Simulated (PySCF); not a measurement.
**One shape, several levels: TiH2SCl2O (SMILES [OH][Ti]([SH])([Cl])[Cl])**

Aim: a comparison of 6 runs (HF/STO-3G, HF/3-21G, HF/6-31G, HF/def2-TZVP, B3LYP/6-31G*, BP86/def2-TZVP) of TiH2SCl2O. The job is set up through a Python script.

The calculation is run with PySCF 2.14.0.

## (1) The system as given

The species is TiH2SCl2O (7 atoms), meant as a singlet with charge 0. As SMILES, `[OH][Ti]([SH])([Cl])[Cl]`. The coordinates come from a PBE0-D4/def2-TZVP relaxation. This is one conformer, not always the lowest.

Bond lengths: O1–Ti2 1.744 Å, Ti2–S3 2.268 Å, Ti2–Cl4 2.192 Å, Ti2–Cl5 2.188 Å, O1–H6 0.958 Å, S3–H7 1.349 Å. Angles: O1–Ti2–S3 104.3°, O1–Ti2–Cl4 112.2°, O1–Ti2–Cl5 111.5°, S3–Ti2–Cl4 109.9°, S3–Ti2–Cl5 109.5°, Cl4–Ti2–Cl5 109.4°, Ti2–O1–H6 149.2°, Ti2–S3–H7 90.9°.

## (2) Energy and forces at HF/STO-3G (run 1)

start.xyz reads:

```xyz
7
Cl2H2OSTi
O     -1.377300     0.558700     0.862300
Ti    -0.135200     0.038500    -0.245900
S      1.377700    -1.025800     1.066100
Cl    -0.905600    -1.341600    -1.764100
Cl     0.823000     1.739800    -1.232100
H     -1.863900     1.272300     1.275800
H      2.142400    -1.309900    -0.007900
```

calc.py reads:

```python
import pyscf.grad
from pyscf import gto, scf

system = gto.M(
    atom='start.xyz',
    max_memory=1860,
    basis='sto-3g',
    verbose=4,
)

mf = scf.RHF(system)
mf.conv_tol = 1e-10
mf.kernel()
if not mf.converged:
    mf = mf.newton().run(mf.mo_coeff, mf.mo_occ)

e_final = mf.e_tot
print('Final energy', e_final)
grad = mf.Gradients().kernel()
mf.analyze()
```

The run is started by

```sh
$ OMP_NUM_THREADS=1 python calc.py
```

The log of the run:

```text
PySCF version 2.14.0

[... 82 lines left out ...]
Two-electron Energy =                 1373.970361022915995
[... 7 lines left out ...]
MO #4   energy= -90.7478978039095  occ= 2
[... 5 lines left out ...]
MO #10  energy= -10.3562246040903  occ= 2
[... 5 lines left out ...]
MO #16  energy= -7.79323397413281  occ= 2
[... 5 lines left out ...]
MO #22  energy= -3.12738681325396  occ= 2
[... 5 lines left out ...]
MO #28  energy= -0.98677614678798  occ= 2
[... 5 lines left out ...]
MO #34  energy= -0.454923758876701 occ= 2
[... 5 lines left out ...]
MO #40  energy= -0.350429840354745 occ= 2
[... 5 lines left out ...]
MO #46  energy= 0.275976547668356  occ= 0
[... 5 lines left out ...]
MO #52  energy= 0.821699321355171  occ= 0
[... 23 lines left out ...]
pop of  1 Ti 3dxz         0.37985
pop of  1 Ti 3dx2-y2      0.29298
pop of  2 S 1s            2.00000
pop of  2 S 2s            1.99960
pop of  2 S 3s            1.80942
pop of  2 S 2px           1.99936
pop of  2 S 2py           1.99969
pop of  2 S 2pz           1.99925
pop of  2 S 3px           1.36655
pop of  2 S 3py           1.69590
pop of  2 S 3pz           1.30226
pop of  3 Cl 1s           2.00000
pop of  3 Cl 2s           1.99979
pop of  3 Cl 3s           1.94061
pop of  3 Cl 2px          1.99990
pop of  3 Cl 2py          1.99981
pop of  3 Cl 2pz          1.99979
pop of  3 Cl 3px          1.88460
pop of  3 Cl 3py          1.81521
pop of  3 Cl 3pz          1.79612
pop of  4 Cl 1s           2.00000
pop of  4 Cl 2s           1.99979
pop of  4 Cl 3s           1.93975
pop of  4 Cl 2px          1.99988
pop of  4 Cl 2py          1.99975
pop of  4 Cl 2pz          1.99987
pop of  4 Cl 3px          1.85899
pop of  4 Cl 3py          1.77596
pop of  4 Cl 3pz          1.85686
pop of  5 H 1s            0.79872
pop of  6 H 1s            1.03252
 ** Mulliken atomic charges  **
charge of    0O =     -0.39595
charge of    1Ti =      1.26592
charge of    2S =     -0.17204
charge of    3Cl =     -0.43584
charge of    4Cl =     -0.43085
charge of    5H =      0.20128
charge of    6H =     -0.03252
Dipole moment(X, Y, Z, Debye): -1.16110,  1.05756,  2.41540
```

Run time: 4.8 s. Hardware: 1 thread of Intel Xeon at 2.70GHz, shared host; peak memory 0.13 GiB.

## (3) Energy and forces at HF/3-21G (run 2)

job.py reads:

```python
# [OH][Ti]([SH])([Cl])[Cl]
import pyscf.grad
from pyscf import gto, scf

mol = gto.M(
    atom=[
    ('O', (-1.377300, 0.558700, 0.862300)),
    ('Ti', (-0.135200, 0.038500, -0.245900)),
    ('S', (1.377700, -1.025800, 1.066100)),
    ('Cl', (-0.905600, -1.341600, -1.764100)),
    ('Cl', (0.823000, 1.739800, -1.232100)),
    ('H', (-1.863900, 1.272300, 1.275800)),
    ('H', (2.142400, -1.309900, -0.007900)),
],
    spin=0,
    max_memory=1860,
    verbose=3,
    charge=0,
    basis='3-21g',
)

mf = scf.RHF(mol)
mf.conv_tol = 1e-10
mf.kernel()
if not mf.converged:
    mf = mf.newton().run(mf.mo_coeff, mf.mo_occ)

e_tot = mf.e_tot
print('E = %.10f Eh' % e_tot)
grad = mf.Gradients().kernel()
mf.analyze()
```

The run is started by

```sh
$ OMP_NUM_THREADS=1 python job.py
```

The log of the run:

```text
converged SCF energy = -2230.24033887634
E = -2230.2403388763 Eh
--------------- RHF gradients ---------------
         x                y                z
0 O    -0.0278900292     0.0031918097     0.0276103902
1 Ti     0.0358649663    -0.0075700946    -0.0378688460
2 S    -0.0022675468     0.0010510462     0.0001850270
3 Cl     0.0045734155     0.0091742713     0.0101342390
4 Cl    -0.0067985467    -0.0116888960     0.0063253049
5 H     0.0060943293     0.0005500529    -0.0057859095
6 H    -0.0095765883     0.0052918105    -0.0006002056
----------------------------------------------
**** MO energy ****
MO #1   energy= -182.434287745917  occ= 2
MO #2   energy= -104.127368602642  occ= 2
MO #3   energy= -104.12072624612   occ= 2
MO #4   energy= -91.3422164509305  occ= 2
MO #5   energy= -21.7167562358041  occ= 2
MO #6   energy= -20.5386292611633  occ= 2
MO #7   energy= -18.0637267771801  occ= 2
MO #8   energy= -18.0628274145005  occ= 2
MO #9   energy= -18.0623330872371  occ= 2
MO #10  energy= -10.5210743951176  occ= 2
MO #11  energy= -10.5143581542488  occ= 2
MO #12  energy= -8.9430839262463   occ= 2
MO #13  energy= -7.98365160301869  occ= 2
MO #14  energy= -7.98077592366343  occ= 2
MO #15  energy= -7.98068117656616  occ= 2
MO #16  energy= -7.97699587051169  occ= 2
MO #17  energy= -7.97409612980037  occ= 2
MO #18  energy= -7.97401210225419  occ= 2
MO #19  energy= -6.61732042713085  occ= 2
MO #20  energy= -6.61578854126035  occ= 2
MO #21  energy= -6.6130368520719   occ= 2
MO #22  energy= -3.15118410552216  occ= 2
MO #23  energy= -2.0656968793386   occ= 2
MO #24  energy= -2.05759422737725  occ= 2
MO #25  energy= -2.05442619661361  occ= 2
MO #26  energy= -1.36503962202905  occ= 2
MO #27  energy= -1.10995618019959  occ= 2
MO #28  energy= -1.09959843548913  occ= 2
MO #29  energy= -0.999803725506493 occ= 2
MO #30  energy= -0.759041167756019 occ= 2
MO #31  energy= -0.593936075904456 occ= 2
MO #32  energy= -0.590981557014837 occ= 2
MO #33  energy= -0.564432888920425 occ= 2
MO #34  energy= -0.538787223651028 occ= 2
MO #35  energy= -0.529332667987378 occ= 2
MO #36  energy= -0.516764784391834 occ= 2
MO #37  energy= -0.502556842959845 occ= 2
MO #38  energy= -0.495212044111814 occ= 2
MO #39  energy= -0.476427408332    occ= 2
MO #40  energy= -0.463203223102696 occ= 2
MO #41  energy= -0.413947613284133 occ= 2
MO #42  energy= 6.38998100828125e-05 occ= 0
MO #43  energy= 0.00580103138625088 occ= 0
MO #44  energy= 0.0181944815618285 occ= 0
MO #45  energy= 0.0232217574004885 occ= 0
MO #46  energy= 0.0321034360457446 occ= 0
MO #47  energy= 0.0525371145367131 occ= 0
MO #48  energy= 0.0695197618088086 occ= 0
MO #49  energy= 0.0835948924589212 occ= 0
MO #50  energy= 0.0869942511386759 occ= 0
MO #51  energy= 0.199927204719292  occ= 0
MO #52  energy= 0.257667191310057  occ= 0
MO #53  energy= 0.271712929613688  occ= 0
MO #54  energy= 0.285470710114649  occ= 0
MO #55  energy= 0.292113441253533  occ= 0
MO #56  energy= 0.340510151809227  occ= 0
MO #57  energy= 0.693137689440549  occ= 0
MO #58  energy= 0.707551923063483  occ= 0
MO #59  energy= 0.709305188852558  occ= 0
MO #60  energy= 0.780551955538686  occ= 0
MO #61  energy= 0.793065291816293  occ= 0
MO #62  energy= 0.834380306642555  occ= 0
MO #63  energy= 0.859293574300884  occ= 0
MO #64  energy= 0.895092861049372  occ= 0
MO #65  energy= 0.896970331314112  occ= 0
MO #66  energy= 0.902242521067716  occ= 0
MO #67  energy= 0.977844038736298  occ= 0
MO #68  energy= 1.03513966268241   occ= 0
MO #69  energy= 1.24652663643468   occ= 0
MO #70  energy= 1.2642689469224    occ= 0
MO #71  energy= 1.60793818918299   occ= 0
MO #72  energy= 1.61297380461365   occ= 0
MO #73  energy= 1.7115466669767    occ= 0
MO #74  energy= 1.75007305731628   occ= 0
MO #75  energy= 1.75863225659099   occ= 0
MO #76  energy= 1.87160156349594   occ= 0
MO #77  energy= 1.90467114709641   occ= 0
MO #78  energy= 2.09213202980131   occ= 0
MO #79  energy= 3.13744944956602   occ= 0
 ** Mulliken atomic charges  **
charge of    0O =     -0.69141
charge of    1Ti =      1.69046
charge of    2S =     -0.44888
charge of    3Cl =     -0.49757
charge of    4Cl =     -0.49935
charge of    5H =      0.35826
charge of    6H =      0.08849
Dipole moment(X, Y, Z, Debye): -1.45597,  1.71782,  1.78817
```

It took 6 s on 1 thread of Intel Xeon at 2.70GHz, shared host; peak memory 0.16 GiB.

Runs 3 to 5 aren't shown in full; the table further down has their settings and results.

## (4) Energy and forces at BP86/def2-TZVP (run 6)

run.py reads:

```python
from pyscf import gto, dft

mol = gto.Mole()
mol.atom = '''
O     -2.602720     1.055790     1.629511
Ti    -0.255491     0.072754    -0.464684
S      2.603476    -1.938481     2.014637
Cl    -1.711336    -2.535257    -3.333666
Cl     1.555245     3.287746    -2.328332
H     -3.522261     2.404299     2.410913
H      4.048549    -2.475352    -0.014929
'''
mol.max_memory = 1860
mol.verbose = 3
mol.basis = 'def2-tzvp'
mol.unit = 'bohr'
mol.build()

mf = dft.RKS(mol)
mf.xc = 'bp86'
mf.conv_tol = 1e-10
mf.grids.level = 5
mf.kernel()
if not mf.converged:
    mf = mf.newton().run(mf.mo_coeff, mf.mo_occ)

energy = mf.e_tot
print(f'total energy: {energy:.8f} hartree')
grad = mf.nuc_grad_method().kernel()
dip = mf.dip_moment()
pop, q = mf.mulliken_pop()
```

The run is started by

```sh
$ OMP_NUM_THREADS=1 python run.py
```

The log of the run:

```text
converged SCF energy = -2245.06694934763
total energy: -2245.06694935 hartree
[... 10 lines left out ...]
Dipole moment(X, Y, Z, Debye): -0.81475,  1.16805,  1.32709
[... 168 lines left out ...]
pop of  4 Cl 6px          0.51607
pop of  4 Cl 6py          0.47193
pop of  4 Cl 6pz          0.50775
pop of  4 Cl 3dxy         0.00108
pop of  4 Cl 3dyz         0.00107
pop of  4 Cl 3dz^2        0.00054
pop of  4 Cl 3dxz         0.00055
pop of  4 Cl 3dx2-y2      0.00080
pop of  4 Cl 4dxy         0.00533
pop of  4 Cl 4dyz         0.00521
pop of  4 Cl 4dz^2        0.00289
pop of  4 Cl 4dxz         0.00278
pop of  4 Cl 4dx2-y2      0.00431
pop of  4 Cl 4f-3         0.00029
pop of  4 Cl 4f-2         0.00045
pop of  4 Cl 4f-1         0.00029
pop of  4 Cl 4f+0         0.00022
pop of  4 Cl 4f+1         0.00011
pop of  4 Cl 4f+2         0.00029
pop of  4 Cl 4f+3         0.00038
pop of  5 H 1s            0.25507
pop of  5 H 2s            0.31568
pop of  5 H 3s            0.03499
pop of  5 H 2px           0.01671
pop of  5 H 2py           0.01749
pop of  5 H 2pz           0.01613
pop of  6 H 1s            0.23867
pop of  6 H 2s            0.46158
pop of  6 H 3s            0.09731
pop of  6 H 2px           0.00805
pop of  6 H 2py           0.00662
pop of  6 H 2pz           0.00959
 ** Mulliken atomic charges  **
charge of    0O =     -0.61613
charge of    1Ti =      1.02641
charge of    2S =     -0.34066
charge of    3Cl =     -0.29781
charge of    4Cl =     -0.29392
charge of    5H =      0.34393
charge of    6H =      0.17818
```

It took 2.9 min on 1 thread of Intel Xeon at 2.70GHz, shared host; peak memory 3.1 GiB.

## (5) Overview of the runs

| run | level | integration grid | energy (Eh) | dipole moment (D) | HOMO energy (eV) | LUMO energy (eV) | wall time |
| --- | --- | --- | --- | --- | --- | --- | --- |
| 1 | HF/STO-3G | – | -2217.524463 | 2.88 | -7.95 | 6.26 | 4.8 s |
| 2 | HF/3-21G | – | -2230.240339 | 2.88 | -11.26 | 0.00 | 6 s |
| 3 | HF/6-31G | – | -2240.950739 | 2.27 | -11.13 | 0.19 | 21 s |
| 4 | HF/def2-TZVP | – | -2241.252131 | 1.92 | -10.71 | 1.09 | 1.9 min |
| 5 | B3LYP/6-31G* (spherical functions) | 5 | -2244.644489 | 2.17 | -7.73 | -3.22 | 92 s |
| 6 | BP86/def2-TZVP | 5 | -2245.066949 | 1.95 | -6.86 | -3.93 | 2.9 min |

## (6) Summary of results

| quantity | value |
| --- | --- |
| run 6: total energy | -2245.06695 Eh |
| run 6: dipole moment | 1.95 D |
| run 6: HOMO energy | -6.86 eV |
| run 6: LUMO energy | -3.93 eV |
| run 6: HOMO–LUMO gap | 2.93 eV |
| run 6: largest force on an atom | 0.615 eV/Å |

In words: The dipole moment (its size) runs from 1.92 D (HF/def2-TZVP) to 2.88 D (HF/STO-3G). The HOMO–LUMO gap runs from 2.93 eV (BP86/def2-TZVP) to 14.21 eV (HF/STO-3G). The two ends differ in method and basis. Totals of different functionals can't be ranked against each other. In run 1 the basis is minimal, so the values are rough. All runs together took 6.8 min, the longest 2.9 min.
